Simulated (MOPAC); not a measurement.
# MNDOD (COSMO benzene, electric field (0, -0.2, 0.2) V/angstrom) run of C16H11NS (SMILES c1ccc2c(c1)sc1ccc(-n3cccc3)cc12)

What is the energy difference between two shapes of C16H11NS at MNDOD (COSMO benzene, electric field (0, -0.2, 0.2) V/angstrom)? 

The calculation is run with MOPAC 23.2.5.

6 further runs of the same task are left out: 6 set aside as unsound or not needed.

**1. The system as given**

C16H11NS: 29 atoms, total charge 0, spin state singlet. SMILES: `c1ccc2c(c1)sc1ccc(-n3cccc3)cc12`. The shape is that of a GFN2-xTB optimisation. This is one conformer, not always the lowest.

Some bond lengths: C1–C2 1.392 Å, C2–C3 1.380 Å, C3–C4 1.392 Å, C4–C5 1.405 Å, C1–C6 1.381 Å, C5–C6 1.385 Å, C5–S7 1.750 Å, S7–C8 1.748 Å, C8–C9 1.384 Å, C9–C10 1.378 Å, C10–C11 1.403 Å, C11–N12 1.398 Å, N12–C13 1.371 Å, C13–C14 1.363 Å, C14–C15 1.412 Å, N12–C16 1.371 Å. Some angles: C1–C2–C3 120.7°, C2–C1–C6 120.7°, C2–C3–C4 119.6°, C3–C4–C5 118.8°, C3–C4–C18 129.3°, C5–C4–C18 111.9°, C4–C5–C6 121.6°, C4–C5–S7 112.7°, C6–C5–S7 125.7°, C1–C6–C5 118.5°.

**2. The energy at MNDOD (COSMO benzene, electric field (0, -0.2, 0.2) V/angstrom)**

input.mop reads:

```
MNDOD ITRY=70 FIELD=(0,-0.2,0.2) EPS=2.27 SCFCRT=1D-12 CHARGE=0 ++
SHIFT=300 DISP 1SCF AUX(PRECISION=6) T=10M THREADS=1
C16H11NS charge 0
c1ccc2c(c1)sc1ccc(-n3cccc3)cc12
C     0.000000  0    0.000000  0    0.000000  0   0   0   0
C     1.391721  1    0.000000  0    0.000000  0   1   0   0
C     1.379597  1  120.749550  1    0.000000  0   2   1   0
C     1.391940  1  119.647120  1    0.000000  1   3   2   1
C     1.405386  1  118.830740  1    0.000000  1   4   3   2
C     1.381312  1  120.715500  1    0.000000  1   1   2   3
S     1.750307  1  125.679010  1  180.000000  1   5   6   1
C     1.747856  1   90.655040  1  180.000000  1   7   5   6
C     1.384111  1  126.467870  1  180.000000  1   8   7   5
C     1.378397  1  119.081660  1  180.000000  1   9   8   7
C     1.403298  1  121.558890  1    0.000000  1  10   9   8
N     1.398482  1  120.485290  1  180.000000  1  11  10   9
C     1.370745  1  126.166290  1  180.000000  1  12  11  10
C     1.362591  1  109.203670  1  180.000000  1  13  12  11
C     1.411533  1  107.045780  1    0.000000  1  14  13  12
C     1.362634  1  107.063510  1    0.000000  1  15  14  13
C     1.391049  1  120.782110  1  180.000000  1  11  12  16
C     1.388882  1  120.464710  1  180.000000  1  17  11  12
H     1.079538  1  119.578950  1  180.000000  1   1   6   5
H     1.079667  1  119.752050  1  180.000000  1   2   3   4
H     1.079532  1  120.458920  1    0.000000  1   3   2  20
H     1.078910  1  121.205140  1    0.000000  1   6   1  19
H     1.078689  1  120.478130  1  180.000000  1   9  10  11
H     1.076737  1  118.139860  1    0.000000  1  10   9  23
H     1.070016  1  128.220210  1  180.000000  1  13  14  15
H     1.072023  1  126.308670  1    0.000000  1  14  13  25
H     1.072002  1  126.276410  1  180.000000  1  15  16  12
H     1.069968  1  128.188430  1    0.000000  1  16  15  27
H     1.076860  1  118.350810  1  180.000000  1  17  18   8
```

Run with:

```sh
$ mopac input.mop
```

input.out:

```text
MOPAC v23.2.5
MNDOD CALCULATION RESULTS
[...]
           Empirical Formula: C16 H11 N S  =    29 atoms
      MOLECULAR POINT GROUP   :   Cs
[...]
     SCF FIELD WAS ACHIEVED
[...]
                              SUM =        113.02632 KCAL/MOL = FINAL HEAT OF FORMATION
          VAN DER WAALS AREA      =        264.40 SQUARE ANGSTROMS
          TOTAL ENERGY            =      -2593.51979 EV
          ELECTRONIC ENERGY       =     -10515.87631 EV
          CORE-CORE REPULSION     =       7922.35652 EV
          DIELECTRIC ENERGY       =         -0.04822 EV
          COSMO AREA              =        264.40 SQUARE ANGSTROMS
          COSMO VOLUME            =        284.76 CUBIC ANGSTROMS
          IONIZATION POTENTIAL    =          7.378608 EV
          HOMO LUMO ENERGIES (EV) =         -7.379 -0.026
          NO. OF FILLED LEVELS    =         43
[...]
                             CARTESIAN COORDINATES
   1    C        0.000000000     0.000000000     0.000000000
   2    C        1.391721000     0.000000000     0.000000000
   3    C        2.097090096     1.185640047     0.000000000
   4    C        1.409482314     2.395884858     0.000000000
   5    C        0.004224079     2.376934871     0.000000000
   6    C       -0.705540344     1.187533437     0.000000000
   7    S       -0.693561747     3.982135648    -0.000000000
   8    C        0.901320306     4.697224338     0.000000000
   9    C        1.196605050     6.049470684     0.000000000
  10    C        2.516424444     6.447032072     0.000000000
  11    C        3.564546113     5.513926374     0.000000000
  12    N        4.895804335     5.942299403     0.000000000
  13    C        6.004808938     5.136662608     0.000000000
[...]
              NET ATOMIC CHARGES AND DIPOLE CONTRIBUTIONS
  ATOM NO.   TYPE          CHARGE      No. of ELECS.   s-Pop       p-Pop       d-Pop
    1          C          -0.065771        4.0658     1.19808     2.86769
    2          C          -0.079438        4.0794     1.19730     2.88214
    3          C          -0.020982        4.0210     1.19493     2.82605
    4          C          -0.019941        4.0199     1.16840     2.85155
    5          C          -0.231911        4.2319     1.23053     3.00138
    6          C          -0.024251        4.0243     1.18876     2.83549
    7          S           0.348943        5.6511     1.72689     3.82407     0.10010
    8          C          -0.248377        4.2484     1.22734     3.02103
    9          C           0.012874        3.9871     1.18872     2.79840
   10          C          -0.059836        4.0598     1.19894     2.86089
   11          C           0.110600        3.8894     1.16976     2.71964
   12          N          -0.149684        5.1497     1.42414     3.72554
[...]
 DIPOLE           X         Y         Z       TOTAL
 POINT-CHG.    -2.132     2.700    -0.000     3.440
 HYBRID         1.319    -0.907    -0.242     1.619
 SUM           -0.813     1.793    -0.242     1.984
[...]
 * JOB ENDED NORMALLY *
[...]
```

Run time: 0.2 s. Hardware: 1 thread of Arm Neoverse N1, shared host.

**3. The distorted shape at the same level**

job.mop reads:

```
MNDOD ITRY=70 DISP 1SCF FIELD=(0,-0.2,0.2) EPS=2.27 SHIFT=300 SCFCRT=1D-12 AUX(PRECISION=6) THREADS=1
C16H11NS

C     0.000000  0    0.000000  0    0.000000  0   0   0   0
C     1.402123  1    0.000000  0    0.000000  0   1   0   0
C     1.412014  1  119.385840  1    0.000000  0   2   1   0
C     1.369492  1  119.273930  1   -3.289630  1   3   2   1
C     1.409242  1  120.550260  1    1.883370  1   4   3   2
C     1.380586  1  121.762560  1    3.609360  1   5   4   3
S     1.740662  1  125.793670  1 -179.269020  1   5   6   1
C     1.720506  1   92.556750  1  174.891070  1   7   5   6
C     1.363947  1  128.382730  1  177.896170  1   8   7   5
C     1.368403  1  120.450290  1  177.739350  1   9   8   7
C     1.420412  1  121.153460  1    2.624080  1  10   9   8
N     1.370290  1  121.152700  1  174.169750  1  11  10   9
C     1.362254  1  127.877440  1  175.886120  1  12  11  10
C     1.377521  1  111.722780  1 -176.113270  1  13  12  11
C     1.428397  1  104.600500  1    2.462160  1  14  13  12
C     1.339256  1  108.550360  1    0.675530  1  15  14  13
C     1.380277  1  120.039650  1  -10.467410  1  11  12  13
C     1.400687  1  120.201960  1   -0.856750  1   8   9  10
H     1.089253  1  121.352180  1 -177.460710  1   1   2   3
H     1.056562  1  119.653210  1   -0.563440  1   2   1  19
H     1.056394  1  124.058540  1  177.199860  1   3   4   5
H     1.098346  1  120.037080  1  178.139540  1   6   5   4
H     1.084648  1  119.890740  1 -177.323420  1   9   8  18
H     1.078785  1  119.195300  1   -1.779310  1  10   9  23
H     1.078903  1  121.512950  1    8.835200  1  13  12  11
H     1.069395  1  127.317540  1   -2.042030  1  14  13  25
H     1.145009  1  126.271670  1 -178.141460  1  15  16  12
H     1.060655  1  127.456540  1    4.886700  1  16  15  27
H     1.080190  1  121.764800  1    7.594710  1  17  11  12
```

Run with:

```sh
$ mopac job.mop
```

job.out:

```text
MOPAC v23.2.5
MNDOD CALCULATION RESULTS
[...]
           Empirical Formula: C16 H11 N S  =    29 atoms
      MOLECULAR POINT GROUP   :   Cs
[...]
     SCF FIELD WAS ACHIEVED
[...]
                              SUM =        120.61263 KCAL/MOL = FINAL HEAT OF FORMATION
          VAN DER WAALS AREA      =        264.65 SQUARE ANGSTROMS
          TOTAL ENERGY            =      -2593.19082 EV
          ELECTRONIC ENERGY       =     -10515.73644 EV
          CORE-CORE REPULSION     =       7922.54562 EV
          DIELECTRIC ENERGY       =         -0.04690 EV
          COSMO AREA              =        264.65 SQUARE ANGSTROMS
          COSMO VOLUME            =        285.41 CUBIC ANGSTROMS
          IONIZATION POTENTIAL    =          7.257028 EV
          HOMO LUMO ENERGIES (EV) =         -7.257  0.014
          NO. OF FILLED LEVELS    =         43
[...]
                             CARTESIAN COORDINATES
   1    C        0.000000000     0.000000000     0.000000000
   2    C        1.402123000     0.000000000     0.000000000
   3    C        2.094981930     1.230337368     0.000000000
   4    C        1.384398370     2.399046163    -0.068549944
   5    C       -0.024395330     2.380096037    -0.098620154
   6    C       -0.737923197     1.203476438     0.013013203
   7    S       -0.699141109     3.984635640    -0.089960245
   8    C        0.855299216     4.721705056    -0.114143883
   9    C        1.162164571     6.049916577    -0.159301690
  10    C        2.466679584     6.461811079    -0.125980954
  11    C        3.532990170     5.523803875    -0.099628175
  12    N        4.838309779     5.931811060    -0.185450894
  13    C        5.961492930     5.166046788    -0.097129623
[...]
              NET ATOMIC CHARGES AND DIPOLE CONTRIBUTIONS
  ATOM NO.   TYPE          CHARGE      No. of ELECS.   s-Pop       p-Pop       d-Pop
    1          C          -0.066233        4.0662     1.20949     2.85674
    2          C          -0.080958        4.0810     1.20438     2.87658
    3          C          -0.020059        4.0201     1.19302     2.82704
    4          C          -0.017181        4.0172     1.16508     2.85210
    5          C          -0.232626        4.2326     1.22942     3.00321
    6          C          -0.031499        4.0315     1.19894     2.83256
    7          S           0.358284        5.6417     1.71450     3.82445     0.10277
    8          C          -0.250801        4.2508     1.21599     3.03481
    9          C           0.012500        3.9875     1.18074     2.80676
   10          C          -0.057973        4.0580     1.20058     2.85739
   11          C           0.115192        3.8848     1.16650     2.71830
   12          N          -0.158809        5.1588     1.42515     3.73366
[...]
 DIPOLE           X         Y         Z       TOTAL
 POINT-CHG.    -1.689     2.983     0.080     3.429
 HYBRID         1.374    -0.969    -0.192     1.692
 SUM           -0.316     2.014    -0.112     2.042
[...]
 * JOB ENDED NORMALLY *
[...]
```

Run time: 0.18 s. Hardware: 1 thread of Arm Neoverse N1, shared host.

**4. What came out**

Level: MNDOD (COSMO benzene, electric field (0, -0.2, 0.2) V/angstrom).

| quantity | value |
| --- | --- |
| first shape: total energy | -95.31009 Eh |
| first shape: dipole moment | 1.98 D |
| first shape: HOMO–LUMO gap | 7.35 eV |
| first shape: heat of formation | 113.0 kcal/mol |
| distorted shape: total energy | -95.29800 Eh |
| distorted shape: dipole moment | 2.04 D |
| distorted shape: HOMO–LUMO gap | 7.27 eV |
| distorted shape: heat of formation | 120.6 kcal/mol |
| energy change with the atoms displaced | 0.329 eV |

In words: With the atoms displaced the energy rises by 0.33 eV (31.7 kJ/mol). The first shape isn't relaxed at this level, so the change isn't measured from a minimum.
